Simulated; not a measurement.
# CuSi8C8: the cost of one run

Program: an electronic-structure code. Level of theory: DFT PBE+D3(BJ), scalar-relativistic, plane waves, PAW. These are calculated values, not measurements.

3 further runs of the same task are left out: 3 set aside as unsound or not needed. Runs told in other sessions of the task aren't counted.

### Step 1. The starting structure

It takes space group Pm (No. 6, monoclinic). Conventional cell: a = 5.038 Å, b = 6.140 Å, c = 20.569 Å, α = 90.00°, β = 90.00°, γ = 90.00°. Si (site symmetry m) has 3 C at 1.88 to 1.89 Å in its first shell of neighbours. Around C (site symmetry m) lie 3 Si at 1.88 to 1.89 Å. Si (site symmetry 1) has 4 C at 1.88 to 1.97 Å in its first shell of neighbours. C (site symmetry 1) is surrounded by 4 Si at 1.88 to 1.97 Å. Si (site symmetry 1) is surrounded by 4 C at 1.82 to 1.97 Å. Around C (site symmetry 1) lie 4 Si at 1.82 to 1.97 Å. Only part of the 13 independent sites is listed.

Structure file:

```xyz
17
Lattice="6.1399 0.0000 0.0000 0.0000 5.0382 0.0000 0.0000 0.0000 20.5690" Properties=species:S:1:pos:R:3 pbc="T T T"
Si    0.0000    5.0150    4.0000
Si    3.0700    5.0150    4.0000
C     0.0000    3.1217    4.0000
C     3.0700    3.1217    4.0000
Si    1.5350    2.4959    4.8862
Si    4.6049    2.4959    4.8862
C     1.5350    0.6026    4.8862
C     4.6049    0.6026    4.8862
Si    1.5350    5.0073    6.7471
Si    4.6049    5.0073    6.7471
C     1.5350    3.1472    6.7499
C     4.6049    3.1472    6.7499
Si    0.0000    2.3421    7.2971
Si    3.0700    2.3421    7.2971
C     0.0000    0.6166    7.4690
C     3.0700    0.6166    7.4690
Cu    0.0000    0.6166    9.9690
```

This is the geometry of the first run shown, built on a cell relaxed beforehand with the same method.

### Step 2. What is varied

Atoms count from 1 in the order of the input.

Cu is moved over the surface cell at a fixed height above a rigid substrate; the origin of the map has the adsorbate above C15; the height is held at 2.50 Å.

The axes are (1) position of Cu17 along the first surface vector, from above C15: 6 values from 0.000 to 0.833, periodic; (2) position of Cu17 along the second surface vector, from above C15: 6 values from 0.000 to 0.833, periodic.

Nothing else is relaxed. Points are written as (first, second).

The two vectors of the plane (Å): (3.070, 0.000, 0.000); (0.000, 5.038, 0.000).

### Step 3. The run at (0/6, 0/6) of the map's two axes

A dipole layer in the vacuum cancels the field that periodic copies would set up if the slab's two faces differ.

Contents of input.yaml:

```yaml
crystal:
  lattice:
    - [6.1399130002, 0.0, 0.0]
    - [0.0, 5.038179463, 0.0]
    - [0.0, 0.0, 20.5689664841]
  atoms:
    - { symbol: Si, position: [0.0, 0.99540062, 0.1944677193] }
    - { symbol: Si, position: [0.5, 0.99540062, 0.1944677193] }
    - { symbol: C, position: [0.0, 0.61959938, 0.1944677193] }
    - { symbol: C, position: [0.5, 0.61959938, 0.1944677193] }
    - { symbol: Si, position: [0.25, 0.49540062, 0.2375530199] }
    - { symbol: Si, position: [0.75, 0.49540062, 0.2375530199] }
    - { symbol: C, position: [0.25, 0.11959938, 0.2375530199] }
    - { symbol: C, position: [0.75, 0.11959938, 0.2375530199] }
    - { symbol: Si, position: [0.25, 0.993864122, 0.3280224332] }
    - { symbol: Si, position: [0.75, 0.993864122, 0.3280224332] }
    - { symbol: C, position: [0.25, 0.6246697045, 0.3281616961] }
    - { symbol: C, position: [0.75, 0.6246697045, 0.3281616961] }
    - { symbol: Si, position: [0.0, 0.4648708404, 0.3547612937] }
    - { symbol: Si, position: [0.5, 0.4648708404, 0.3547612937] }
    - { symbol: C, position: [0.0, 0.1223800478, 0.3631182194] }
    - { symbol: C, position: [0.5, 0.1223800478, 0.3631182194] }
    - { symbol: Cu, position: [0.0, 0.1223800478, 0.4846605439], spin: 1.0 }
basis:
  ecutwfc: 420
kpoints:
  mp_grid: { grid: [5, 5, 1] }
hamiltonian:
  xc: pbe
  pseudopotentials: { kind: paw, paw: { folder: soft_1 } }
  dispersion: d3bj
scf:
  occupations: { method: gaussian, width: 0.05 }
output:
  forces: true
  eigenvalues: true
  populations: true
magnetization:
  spin_polarized: true
efield:
  axis: 3
  dipole_correction: true
  ramp_width: 0.04
```

The run is started by

```sh
$ dft run input.yaml --threads 4 --pin off --max-ram 12288MiB --backend cpu --events-out ev --progress --plain --runs-dir out
```

**Question.** How long does this run take on 4 threads of Arm Neoverse V1, shared host, and how much memory does it need?

About 60 s, with a peak of 1.4 GiB.
